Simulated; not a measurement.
# Y2Sn2O: a trial structure relaxed

Aim: relax a trial structure of Y2Sn2O and see where it ends.

Computed with an electronic-structure code (DFT PBE, scalar-relativistic, plane waves, PAW, unless a step's input says otherwise).

### 1 Starting point

Symmetry: P4/mmm, No. 123, tetragonal system. Conventional cell: a = 4.499 Å, b = 4.499 Å, c = 6.102 Å, α = 90.00°, β = 90.00°, γ = 90.00°. Around Y (site symmetry mmm) lie 4 Sn at 2.75 Å and 4 Y at 3.18 Å and 4 O at 3.79 Å. Around Sn (site symmetry 4mm) lie 4 Y at 2.75 Å and 2 Sn at 2.93 to 3.17 Å and 4 O at 3.50 Å. O (site symmetry 4/mmm) has 8 Sn at 3.50 Å and 8 Y at 3.79 Å as nearest neighbours.

Structure file:

```cif
data_structure
_symmetry_space_group_name_H-M 'P 1'
_symmetry_Int_Tables_number 1
_cell_length_a 4.4988
_cell_length_b 4.4988
_cell_length_c 6.1025
_cell_angle_alpha 90.000
_cell_angle_beta 90.000
_cell_angle_gamma 90.000
_cell_volume 123.51
loop_
_atom_site_label
_atom_site_type_symbol
_atom_site_fract_x
_atom_site_fract_y
_atom_site_fract_z
_atom_site_occupancy
Y1 Y 0.00000 0.50000 0.50000 1
Y2 Y 0.50000 0.00000 0.50000 1
Sn1 Sn 0.50000 0.50000 0.24000 1
Sn2 Sn 0.50000 0.50000 0.76000 1
O1 O 0.00000 0.00000 0.00000 1
```

Recipe of the guess: species swapped into a database cell of CeMg2Si2 (P4/mmm, No. 123), with O on the Ce sites, Y on the Mg sites and Sn on the Si sites. The dimensions are guesses.

### 2 A first look at the guess

input.yaml

```yaml
crystal:
  lattice:
    - [4.49877827, 0.0, 0.0]
    - [0.0, 4.49877827, 0.0]
    - [0.0, 0.0, 6.10246027]
  atoms:
    - { symbol: "Y", position: [0.0, 0.5, 0.5] }
    - { symbol: "Y", position: [0.5, 0.0, 0.5] }
    - { symbol: Sn, position: [0.5, 0.5, 0.23999999] }
    - { symbol: Sn, position: [0.5, 0.5, 0.76000001] }
    - { symbol: O, position: [0.0, 0.0, 0.0] }
basis:
  ecutwfc: 420
kpoints:
  mp_grid: { grid: [4, 4, 4] }
hamiltonian:
  xc: pbe
scf:
  occupations: { method: gaussian, width: 0.1 }
  lower_state_search: "off"
output:
  forces: true
  stress: true
  eigenvalues: true
```

The run is started by

```sh
> dft run input.yaml --threads 1 --pin off --max-ram 2048MiB --backend cpu --events-out ev --progress --plain --runs-dir out
```

Log, shortened:

```text
Warning: RAYON_NUM_THREADS=1 ignored (pool sized by the plan → 1); use --threads N
[...]
Pseudopotentials: kind: paw
Pseudopotential: Y, paw, valence charge 11, recommended cutoff 420 eV (normal), Y.paw
Pseudopotential: Sn, paw, valence charge 14, recommended cutoff 420 eV (normal), Sn.paw
Pseudopotential: O, paw, valence charge 6, recommended cutoff 420 eV (normal), O.paw
Functional definition: PBE
[...]
Crystal: 5 atoms, lattice volume = 123.508 Å³
Basis set: ecut = 420 eV, 2421 PW (Γ), exchange–correlation on 64×64×90 points (8 copies of the dense FFT grid, shifted against one another)
Bands: 34, of which v1, the nominal top of the filled ones, is band 28 counted from 1 (27 counted from 0)
Symmetry: 16 space group operations
Space group: P4/mmm (ITA 123), of the structure as read, at distance tolerance 5.0e-5 Å
k-points: 18 of 64
[...]
SCF iter   1: F=—  HF=-20305.750981 eV  |F-HF|=—  |Δ(HF+E_count)|=         —  Δρ=1.34e-2  dr2=4.03e-1  ethr=1.77e-3  ⟨swp⟩=6.0  Hψ=2427  notcnv=0
[...]
SCF iter   8: F=-20305.718294 eV  HF=-20305.718294 eV  |F-HF|=1.57e-8  |Δ(HF+E_count)|=   4.21e-7  Δρ=8.59e-6  dr2=7.20e-8  ethr=1.79e-10  ⟨swp⟩=6.9  Hψ=2567  notcnv=0
[...]
SCF converged after 8 iterations
Free energy (F): -20305.718294 eV
[...]
E sigma→0 (E₀):  -20305.697608 eV
Entropy (-TS):   -0.041372 eV (-8.274 meV/atom)
Fermi energy:    9.290347 eV
[...]
--- Forces (eV/Å), atoms counted from 1 ---
  atom   1  Y      0.00000000    -0.00000000     0.00000000
  atom   2  Y      0.00000000    -0.00000000     0.00000000
  atom   3  Sn     0.00000000     0.00000000    -5.04542065
  atom   4  Sn     0.00000000     0.00000000     5.04542065
  atom   5  O     -0.00000000    -0.00000000     0.00000000
[...]
--- Stress (GPa, compression-positive) ---
       22.944577       0.000000       0.000000
        0.000000      22.944577       0.000000
        0.000000       0.000000      10.405056
  P = ⅓ Tr σ = 18.7647 GPa (187.647 kbar)
--- Band table (eV; the first three rows and the last of 18) ---
[...]
```

Wall time 3.8 s (1 thread of Arm Neoverse V2, shared host); peak memory 0.39 GiB.

Read-out: pressure 18.8 GPa, largest force 5.05 eV/Å, gap on this mesh none (metal). A cheap, loose relaxation comes first.

### 3 Rough relaxation on the coarse mesh

Changes to input.yaml since step 2:

```diff
@@ -24 +24,6 @@
   eigenvalues: true
+relax:
+  adjacent_minimum: "off"
+  f_tol: 0.04
+  max_steps: 70
+  cell: { stress_tol: 0.4 }
```

The run is started by

```sh
> dft run input.yaml --threads 1 --pin off --max-ram 2048MiB --backend cpu --events-out ev --progress --plain --runs-dir out
```

Log:

```text
Warning: RAYON_NUM_THREADS=1 ignored (pool sized by the plan → 1); use --threads N
Engine: dft, aarch64-unknown-linux-gnu
[... 5 set-up lines as earlier in the session ...]
  parameter kappa = 0.804
  parameter beta = 0.06672455060314922
  exchange = pbe_x(kappa = kappa, mu = beta*pi^2/3)
  correlation = pbe_c(beta = beta)
Crystal: 5 atoms, lattice volume = 123.508 Å³
Basis set: ecut = 420 eV, 2421 PW (Γ), exchange–correlation on 64×64×90 points (8 copies of the dense FFT grid, shifted against one another)
Bands: 34, of which v1, the nominal top of the filled ones, is band 28 counted from 1 (27 counted from 0)
[... 2 set-up lines as earlier in the session ...]
k-points: 18 of 64
Non-local potential: Y, projectors of the file, l = 0: 3, l = 1: 2, l = 2: 2, l = 3: 1
Non-local potential: Sn, projectors of the file, l = 0: 2, l = 1: 2, l = 2: 2, l = 3: 2
Non-local potential: O, projectors of the file, l = 0: 2, l = 1: 2, l = 2: 1
PAW form: soft (Blöchl's): semilocal exchange-correlation on the pseudo side does not see the compensation charge
PAW one-centre angular grid: Y, 590 points (default); XC on 64 Gauss nodes
PAW one-centre angular grid: Sn, 590 points (default); XC on 64 Gauss nodes
PAW one-centre angular grid: O, 110 points (default); XC on 64 Gauss nodes
Initial density: superposition of atomic densities (neutral atoms: chi_scale 0, normalization atom), corrected by the library's trained network
Initial wavefunctions: pseudopotential atomic-orbital guess
Functional: x = pbe(κ = 0.804, μ = 0.2195149727645171), c = pbe(β = 0.06672455060314922)
SCF iter   1: F=—  HF=-20305.750981 eV  |F-HF|=—  |Δ(HF+E_count)|=         —  Δρ=1.34e-2  dr2=4.03e-1  ethr=1.77e-3  ⟨swp⟩=6.0  Hψ=2427  notcnv=0
preconditioner: auto → Kerker (q_TF=auto, 2.391 Å⁻¹)  [metal: Δε(μ)=0.022 eV  Ē_g=16.362 eV  σ=0.100 eV  W_gap=0.12  n_scr=28 (ndim 8)  ℏωp=24.1 eV  f_vac=0.008  D(μ)=7.98/eV (n_scr^D=90)]
SCF iter   2: F=—  HF=-20305.728492 eV  |F-HF|=—  |Δ(HF+E_count)|=   2.25e-2  Δρ=6.19e-3  dr2=1.07e-1  ethr=7.20e-4  ⟨swp⟩=1.1  Hψ=761  notcnv=0
SCF iter   3: F=—  HF=-20305.718538 eV  |F-HF|=—  |Δ(HF+E_count)|=   9.95e-3  Δρ=1.35e-3  dr2=3.39e-3  ethr=1.91e-4  ⟨swp⟩=1.1  Hψ=601  notcnv=0
SCF iter   4: F=—  HF=-20305.718364 eV  |F-HF|=—  |Δ(HF+E_count)|=   1.75e-4  Δρ=4.59e-4  dr2=6.40e-4  ethr=6.06e-6  ⟨swp⟩=2.1  Hψ=720  notcnv=0
SCF iter   5: F=—  HF=-20305.718327 eV  |F-HF|=—  |Δ(HF+E_count)|=   3.63e-5  Δρ=1.38e-4  dr2=4.83e-5  ethr=1.14e-6  ⟨swp⟩=2.1  Hψ=955  notcnv=0
SCF iter   6: F=—  HF=-20305.718291 eV  |F-HF|=—  |Δ(HF+E_count)|=   3.64e-5  Δρ=8.35e-5  dr2=1.29e-5  ethr=8.62e-8  ⟨swp⟩=2.6  Hψ=951  notcnv=0
SCF iter   7: F=—  HF=-20305.718293 eV  |F-HF|=—  |Δ(HF+E_count)|=   2.69e-6  Δρ=2.07e-5  dr2=1.22e-6  ethr=2.30e-8  ⟨swp⟩=2.0  Hψ=739  notcnv=0
SCF iter   8: F=-20305.718294 eV  HF=-20305.718294 eV  |F-HF|=1.62e-8  |Δ(HF+E_count)|=   4.21e-7  Δρ=8.59e-6  dr2=7.15e-8  ethr=1.79e-10  ⟨swp⟩=6.9  Hψ=2567  notcnv=0
SCF 1 converged in 8 iterations: F = -20305.718294 eV  dr2 = 7.15e-8
relax step   1: F+E_penalty+E_count = -20305.71829393 eV  Δ(F+E_penalty+E_count) = +0.000e0 eV  max|allowed force component| = 5.045e0 eV/Å  Δτ_max = 0.0000 Å  P = +18.765 GPa  Ω = 123.508 Å³  (8 SCF iters, dr2 threshold 1.00e-7 eV, accepted)
Crystal: 5 atoms, lattice volume = 132.282 Å³
Basis set: ecut = 420 eV, 2565 PW (Γ), exchange–correlation on 64×64×90 points (8 copies of the dense FFT grid, shifted against one another)
Initial density: handed on by an earlier stage of this run
Initial wavefunctions: those handed on with the density
SCF iter   1: F=—  HF=-20308.313675 eV  |F-HF|=—  |Δ(HF+E_count)|=         —  Δρ=4.70e-2  dr2=7.45e0  ethr=3.10e-3  ⟨swp⟩=8.3  Hψ=2622  notcnv=0
preconditioner: auto → Kerker (q_TF=auto, 2.364 Å⁻¹)  [metal: Δε(μ)=0.035 eV  Ē_g=16.487 eV  σ=0.100 eV  W_gap=0.19  n_scr=28 (ndim 8)  ℏωp=23.3 eV  f_vac=0.004  D(μ)=7.96/eV (n_scr^D=82)]
SCF iter   2: F=—  HF=-20307.820919 eV  |F-HF|=—  |Δ(HF+E_count)|=   4.93e-1  Δρ=1.34e-2  dr2=1.01e0  ethr=3.10e-3  ⟨swp⟩=2.1  Hψ=812  notcnv=0  defer=1
SCF iter   3: F=—  HF=-20307.718341 eV  |F-HF|=—  |Δ(HF+E_count)|=   1.03e-1  Δρ=7.39e-3  dr2=1.03e-1  ethr=1.80e-3  ⟨swp⟩=2.1  Hψ=684  notcnv=0  defer=5
SCF iter   4: F=—  HF=-20307.705370 eV  |F-HF|=—  |Δ(HF+E_count)|=   1.30e-2  Δρ=3.55e-3  dr2=3.34e-2  ethr=1.83e-4  ⟨swp⟩=2.1  Hψ=908  notcnv=0  defer=9
SCF iter   5: F=—  HF=-20307.703888 eV  |F-HF|=—  |Δ(HF+E_count)|=   1.48e-3  Δρ=1.18e-3  dr2=4.65e-3  ethr=5.96e-5  ⟨swp⟩=1.1  Hψ=664  notcnv=0  defer=9
SCF iter   6: F=—  HF=-20307.703780 eV  |F-HF|=—  |Δ(HF+E_count)|=   1.09e-4  Δρ=2.14e-4  dr2=1.04e-4  ethr=8.31e-6  ⟨swp⟩=1.2  Hψ=603  notcnv=0  defer=9
SCF iter   7: F=—  HF=-20307.703749 eV  |F-HF|=—  |Δ(HF+E_count)|=   3.10e-5  Δρ=7.56e-5  dr2=1.13e-5  ethr=1.86e-7  ⟨swp⟩=2.0  Hψ=957  notcnv=0  defer=9
SCF iter   8: F=—  HF=-20307.703753 eV  |F-HF|=—  |Δ(HF+E_count)|=   4.38e-6  Δρ=2.46e-5  dr2=1.43e-6  ethr=2.02e-8  ⟨swp⟩=2.0  Hψ=955  notcnv=0  defer=9
SCF iter   9: F=-20307.703754 eV  HF=-20307.703754 eV  |F-HF|=1.20e-8  |Δ(HF+E_count)|=   6.12e-7  Δρ=7.41e-6  dr2=1.76e-7  ethr=8.93e-10  ⟨swp⟩=9.2  Hψ=2478  notcnv=0
SCF 2 converged in 9 iterations: F = -20307.703754 eV  dr2 = 1.76e-7
relax step   2: F+E_penalty+E_count = -20307.70375357 eV  Δ(F+E_penalty+E_count) = -1.985e0 eV  max|allowed force component| = 7.124e-1 eV/Å  Δτ_max = 0.1958 Å  P = +8.875 GPa  Ω = 132.282 Å³  energy of the carried Pulay correction = -6.321e-3 eV  (9 SCF iters, dr2 threshold 5.00e-7 eV, accepted)
Crystal: 5 atoms, lattice volume = 145.872 Å³
Basis set: ecut = 420 eV, 2849 PW (Γ), exchange–correlation on 64×64×90 points (8 copies of the dense FFT grid, shifted against one another)
SCF iter   1: F=—  HF=-20308.753087 eV  |F-HF|=—  |Δ(HF+E_count)|=         —  Δρ=4.79e-2  dr2=8.01e0  ethr=3.10e-3  ⟨swp⟩=8.0  Hψ=2450  notcnv=0
preconditioner: auto → LDOS  [metal: Δε(μ)=0.023 eV  Ē_g=4.147 eV  σ=0.100 eV  W_gap=0.13  n_scr=28 (ndim 8)  ℏωp=13.0 eV  f_vac=0.014  D(μ)=8.83/eV (n_scr^D=98)  β→1.0]
SCF iter   2: F=—  HF=-20308.130668 eV  |F-HF|=—  |Δ(HF+E_count)|=   6.22e-1  Δρ=1.97e-2  dr2=2.25e-1  ethr=3.10e-3  ⟨swp⟩=2.1  Hψ=901  notcnv=0  defer=11
SCF iter   3: F=—  HF=-20308.175769 eV  |F-HF|=—  |Δ(HF+E_count)|=   4.51e-2  Δρ=4.81e-3  dr2=5.73e-2  ethr=4.02e-4  ⟨swp⟩=2.1  Hψ=1069  notcnv=0  defer=11
SCF iter   4: F=—  HF=-20308.187874 eV  |F-HF|=—  |Δ(HF+E_count)|=   1.21e-2  Δρ=1.70e-3  dr2=5.66e-3  ethr=1.02e-4  ⟨swp⟩=2.0  Hψ=874  notcnv=0  defer=11
SCF iter   5: F=—  HF=-20308.188821 eV  |F-HF|=—  |Δ(HF+E_count)|=   9.47e-4  Δρ=5.17e-4  dr2=5.11e-4  ethr=1.01e-5  ⟨swp⟩=2.0  Hψ=846  notcnv=0  defer=11
SCF iter   6: F=—  HF=-20308.188987 eV  |F-HF|=—  |Δ(HF+E_count)|=   1.66e-4  Δρ=1.89e-4  dr2=4.38e-5  ethr=9.13e-7  ⟨swp⟩=2.9  Hψ=1120  notcnv=0  defer=11
SCF iter   7: F=—  HF=-20308.189018 eV  |F-HF|=—  |Δ(HF+E_count)|=   3.12e-5  Δρ=3.84e-5  dr2=2.35e-6  ethr=7.81e-8  ⟨swp⟩=2.0  Hψ=959  notcnv=0  defer=11
SCF iter   8: F=-20308.189020 eV  HF=-20308.189020 eV  |F-HF|=3.16e-8  |Δ(HF+E_count)|=   2.17e-6  Δρ=9.56e-6  dr2=1.64e-7  ethr=8.93e-10  ⟨swp⟩=9.7  Hψ=2703  notcnv=0
SCF 3 converged in 8 iterations: F = -20308.189020 eV  dr2 = 1.64e-7
relax step   3: F+E_penalty+E_count = -20308.18902003 eV  Δ(F+E_penalty+E_count) = -4.853e-1 eV  max|allowed force component| = 3.332e-1 eV/Å  Δτ_max = 0.0066 Å  P = +2.910 GPa  Ω = 145.872 Å³  energy of the carried Pulay correction = -1.530e-2 eV  (8 SCF iters, dr2 threshold 5.00e-7 eV, accepted)
[... from here on, the SCF cycles and remarks between the steps are left out ...]
relax step   4: F+E_penalty+E_count = -20308.38096884 eV  Δ(F+E_penalty+E_count) = -1.919e-1 eV  max|allowed force component| = 2.359e-1 eV/Å  Δτ_max = 0.0375 Å  P = -0.062 GPa  Ω = 156.654 Å³  energy of the carried Pulay correction = -2.181e-2 eV  (9 SCF iters, dr2 threshold 5.00e-7 eV, accepted)
relax step   5: F+E_penalty+E_count = -20308.58730658 eV  Δ(F+E_penalty+E_count) = -2.063e-1 eV  max|allowed force component| = 2.167e-1 eV/Å  Δτ_max = 0.0888 Å  P = -1.567 GPa  Ω = 162.807 Å³  energy of the carried Pulay correction = -2.531e-2 eV  (9 SCF iters, dr2 threshold 5.00e-7 eV, accepted)
relax step   6: F+E_penalty+E_count = -20308.70403615 eV  Δ(F+E_penalty+E_count) = -1.167e-1 eV  max|allowed force component| = 1.349e-1 eV/Å  Δτ_max = 0.0628 Å  P = -1.123 GPa  Ω = 161.428 Å³  energy of the carried Pulay correction = -2.454e-2 eV  (8 SCF iters, dr2 threshold 5.00e-7 eV, accepted)
relax step   7: F+E_penalty+E_count = -20308.71132146 eV  Δ(F+E_penalty+E_count) = -7.285e-3 eV  max|allowed force component| = 7.542e-2 eV/Å  Δτ_max = 0.0136 Å  P = +1.110 GPa  Ω = 154.497 Å³  energy of the carried Pulay correction = -2.055e-2 eV  (8 SCF iters, dr2 threshold 5.00e-7 eV, accepted)
relax step   8: F+E_penalty+E_count = -20308.72097478 eV  Δ(F+E_penalty+E_count) = -9.653e-3 eV  max|allowed force component| = 1.606e-2 eV/Å  Δτ_max = 0.0045 Å  P = +0.006 GPa  Ω = 157.716 Å³  energy of the carried Pulay correction = -2.243e-2 eV  (7 SCF iters, dr2 threshold 5.00e-7 eV, accepted)
relax step   9: F+E_penalty+E_count = -20308.94011861 eV  Δ(F+E_penalty+E_count) = -2.191e-1 eV  max|allowed force component| = 8.402e-3 eV/Å  Δτ_max = 0.0000 Å  P = +1.491 GPa  Ω = 157.716 Å³  stress off target by 2.14e0 GPa  SCF on the basis re-selected at this cell (its energy is not comparable with the rows above)  (7 SCF iters)
relax step  10: F+E_penalty+E_count = -20308.98608711 eV  Δ(F+E_penalty+E_count) = -4.597e-2 eV  max|allowed force component| = 1.516e-1 eV/Å  Δτ_max = 0.0131 Å  P = +0.218 GPa  Ω = 163.076 Å³  energy of the carried Pulay correction = -3.599e-3 eV  (9 SCF iters, dr2 threshold 5.00e-7 eV, accepted)
relax step  11: F+E_penalty+E_count = -20308.98717060 eV  Δ(F+E_penalty+E_count) = -1.083e-3 eV  max|allowed force component| = 8.600e-3 eV/Å  Δτ_max = 0.0065 Å  P = +0.008 GPa  Ω = 164.026 Å³  energy of the carried Pulay correction = -4.280e-3 eV  (6 SCF iters, dr2 threshold 5.00e-7 eV, accepted)
Basis set: ecut = 420 eV, 3207 PW (Γ), exchange–correlation on 80×80×80 points (8 copies of the dense FFT grid, shifted against one another)
iter 1 solved again at ethr=5.33e-7 eV; its pass at ethr=3.10e-3 eV (dr2=2.98e-4 eV) is discarded
SCF iter   1: F=—  HF=-20308.992146 eV  |F-HF|=—  |Δ(HF+E_count)|=         —  Δρ=2.01e-4  dr2=2.56e-5  ethr=5.33e-7  ⟨swp⟩=3.7  Hψ=4023  notcnv=0
preconditioner: auto → LDOS  [metal: Δε(μ)=0.009 eV  Ē_g=3.858 eV  σ=0.100 eV  W_gap=0.05  n_scr=26 (ndim 8)  ℏωp=12.3 eV  f_vac=0.024  D(μ)=6.87/eV (n_scr^D=56)  β→1.0]
SCF iter   2: F=—  HF=-20308.992277 eV  |F-HF|=—  |Δ(HF+E_count)|=   1.30e-4  Δρ=1.31e-4  dr2=3.20e-5  ethr=4.57e-8  ⟨swp⟩=2.0  Hψ=789  notcnv=0
SCF iter   3: F=—  HF=-20308.992271 eV  |F-HF|=—  |Δ(HF+E_count)|=   5.90e-6  Δρ=2.58e-5  dr2=1.04e-6  ethr=4.57e-8  ⟨swp⟩=1.8  Hψ=636  notcnv=0
SCF iter   4: F=—  HF=-20308.992272 eV  |F-HF|=—  |Δ(HF+E_count)|=   1.67e-6  Δρ=1.62e-5  dr2=5.59e-7  ethr=1.86e-9  ⟨swp⟩=1.7  Hψ=640  notcnv=0
SCF iter   5: F=-20308.992272 eV  HF=-20308.992272 eV  |F-HF|=8.80e-10  |Δ(HF+E_count)|=   2.63e-8  Δρ=1.24e-6  dr2=2.99e-9  ethr=5.71e-12  ⟨swp⟩=6.0  Hψ=2759  notcnv=0
SCF 12 converged in 5 iterations: F = -20308.992272 eV  dr2 = 2.99e-9
relax step  12: F+E_penalty+E_count = -20308.99227245 eV  Δ(F+E_penalty+E_count) = -5.102e-3 eV  max|allowed force component| = 8.632e-3 eV/Å  Δτ_max = 0.0000 Å  P = +0.021 GPa  Ω = 164.026 Å³  stress off target by 6.53e-2 GPa  SCF on the basis re-selected at this cell (its energy is not comparable with the rows above)  (5 SCF iters)
basis re-selected at this cell: Δ(F+E_penalty+E_count) = -5.102e-3 eV, ΔP = +0.013 GPa vs the last step (what re-selecting the basis moved, of the pressure what is left beyond the Pulay correction that the steps carried, after the strain that the cell walked since its last selection, with what the two solves' SCF thresholds leave and, on support functions, any second-order correction that the steps lacked; it is no measure of the basis error at this ecutwfc). The dense FFT grid was sized anew with the basis: this SCF ran on 40×40×40 points, the steps before it on 36×36×40, so part of this shift can come from that change (see relax.cell in the input reference). This SCF's stress stands 6.53e-2 GPa from its target on what of the cell is left free (relax.cell.stress_tol is 4.00e-1 GPa) and its largest allowed force component is 8.63e-3 eV/Å (relax.f_tol is 4.00e-2 eV/Å): within both
SCF converged after 5 iterations
Free energy (F): -20308.992272 eV
Harris-Foulkes:  -20308.992272 eV  (|F-HF|=8.80e-10)
Internal energy: -20308.957879 eV  (E = F + TS)
E sigma→0 (E₀):  -20308.975076 eV
Entropy (-TS):   -0.034394 eV (-6.879 meV/atom)
Fermi energy:    6.406886 eV
--- Per-component energies (eV) ---
  E_band       = -593.103327
  E_kinetic    = 1150.259034
  E_local      = -4590.602283  (includes V_loc(G=0)·N_el)
  E_nonlocal   = 83.756172
  E_hartree    = 2147.818944
  E_xc         = -1181.856582
  E_vxc        = -679.394166  (∫ρ·V_xc dr)
  E_paw        = -14080.892978  (= ΣΔE_a)
  E_vpaw       = -852.762584  (= ΣTr[D̂ρ^β])
  E_aug_tail   = 0.002250  (compensation charges beyond the density's cutoff)
  E_ewald      = -3837.442435
  E_smearing   = -0.034394  (= −TS)
  E_closure    = 0.000000  (closes the sum)
  Σ components = -20308.992272   (vs F -20308.992272, Δ=0.00e0)
--- Forces (eV/Å), atoms counted from 1 ---
  atom   1  Y     -0.00000000     0.00000000     0.00000000
  atom   2  Y      0.00000000    -0.00000000     0.00000000
  atom   3  Sn     0.00000000     0.00000000    -0.00863176
  atom   4  Sn     0.00000000     0.00000000     0.00863176
  atom   5  O      0.00000000     0.00000000     0.00000000
  max |Σ_I F_I| component: 1.89e-29 eV/Å
--- Stress (GPa, compression-positive) ---
       -0.000448       0.000000       0.000000
        0.000000      -0.000448       0.000000
        0.000000       0.000000       0.065272
  P = ⅓ Tr σ = 0.0215 GPa (0.215 kbar)
--- Band table (eV; the first three rows and the last of 18) ---
  k-point 0: bands = ["-37.1117", "-37.0950", "-17.1965", "-17.1965", "-17.1238", "-17.1014", "-16.9662", "-16.9662", "-15.0478", "-14.6643", "-14.6643", "-14.5127", "-14.4727", "-14.4502", "-14.4316", "-14.3778", "-14.3778", "-14.1936", "-8.7174", "-2.7737", "2.5074", "2.6840", "4.8413", "4.8413", "5.4861", "5.5423", "5.8196", "5.8196", "6.1653", "6.2202", "6.2202", "7.8123", "8.1643", "8.8055"]
  k-point 1: bands = ["-37.1116", "-37.0950", "-17.1964", "-17.1964", "-17.1248", "-17.1022", "-16.9656", "-16.9656", "-14.9334", "-14.6313", "-14.6313", "-14.5039", "-14.4669", "-14.4587", "-14.4374", "-14.4136", "-14.4136", "-14.3133", "-8.7154", "-2.4776", "0.2922", "4.7306", "4.7306", "4.7587", "5.4876", "6.0108", "6.0108", "6.1808", "6.2002", "6.2002", "6.4051", "8.1740", "8.4705", "8.8512"]
  k-point 2: bands = ["-37.1116", "-37.0950", "-17.1962", "-17.1962", "-17.1259", "-17.1031", "-16.9649", "-16.9649", "-14.7252", "-14.5802", "-14.5802", "-14.5269", "-14.4881", "-14.4743", "-14.4673", "-14.4673", "-14.4558", "-14.4486", "-8.7134", "-1.8615", "-1.0065", "4.5550", "4.6434", "4.6434", "6.1421", "6.1421", "6.1965", "6.2259", "6.2259", "6.7230", "7.6350", "8.7290", "8.8912", "8.8912"]
  k-point 17: bands = ["-37.1032", "-37.1032", "-17.2507", "-17.1056", "-17.1056", "-17.1008", "-17.0708", "-16.9060", "-14.7323", "-14.5763", "-14.5763", "-14.5262", "-14.5111", "-14.5111", "-14.4990", "-14.4563", "-14.4427", "-14.4362", "-8.7113", "-1.1647", "-0.8352", "3.8187", "3.8187", "4.9479", "4.9479", "5.1241", "6.8742", "6.8742", "7.1054", "7.1816", "7.6759", "7.6759", "8.4833", "8.4833"]
--- Relaxed structure (10 steps of the walk, 10 accepted, 2 SCFs on fresh bases) ---
  F+E_penalty+E_count = -20308.99227245 eV   max|allowed force component| = 8.632e-3 eV/Å   (the final SCF, on the basis selected at the relaxed cell)
  cell:  # Å, volume = 164.0257 Å³
    - [5.456846772991847, -9.568996252515002e-34, 0.0]
    - [1.826808375480137e-33, 5.456846772991847, 0.0]
    - [0.0, 0.0, 5.508435597333978]
  atoms:
    - { symbol: Y, position: [-1.1388146450311403e-34, 0.49999999999999994, 0.49999999999999994] }
    - { symbol: Y, position: [0.49999999999999994, 1.52510859951307e-35, 0.49999999999999994] }
    - { symbol: Sn, position: [0.49999999999999994, 0.49999999999999994, 0.24169320760594232] }
    - { symbol: Sn, position: [0.49999999999999994, 0.49999999999999994, 0.7583067923940577] }
    - { symbol: O, position: [-7.174030583235818e-35, 1.3244364153666126e-35, 2.8426624659971886e-20] }
```

Run time: 56 s. Hardware: 1 thread of Arm Neoverse V2, shared host; peak memory 0.44 GiB.

Relaxation path:

```
step  E - E(step 1) (eV/cell)  largest force component (eV/Å)  pressure (GPa)  volume (Å³)
   1                   0.0000                          5.0454           18.76       123.51
   2                  -1.9855                          0.7124            8.88       132.28
   3                  -2.4707                          0.3332            2.91       145.87
   4                  -2.6627                          0.2359           -0.06       156.65
   5                  -2.8690                          0.2167           -1.57       162.81
   6                  -2.9857                          0.1349           -1.12       161.43
   7                  -2.9930                          0.0754            1.11       154.50
   8                  -3.0027                          0.0161            0.01       157.72
   9                  -3.2218                          0.0084            1.49       157.72
  10                  -3.2678                          0.1516            0.22       163.08
  11                  -3.2689                          0.0086            0.01       164.03
  12                  -3.2740                          0.0086            0.02       164.03
```

Step 1 is the start. Steps 9, 12 each repeat the geometry before them on a plane-wave basis chosen anew, so the energy can jump there without any move.

|  | before | after | change |
| --- | --- | --- | --- |
| a (Å) | 4.499 | 5.457 | +21.3 % |
| b (Å) | 4.499 | 5.457 | +21.3 % |
| c (Å) | 6.102 | 5.508 | -9.7 % |
| volume (Å³/atom) | 24.70 | 32.81 | +32.8 % |
| shortest distance (Å) | 2.753 | 2.663 | -3.3 % |
| space group (0.01 Å) | P4/mmm | P4/mmm | same |

The run keeps the 16 symmetry operations of the start, so it could not have lowered the symmetry.

[end of part 1 of 2]
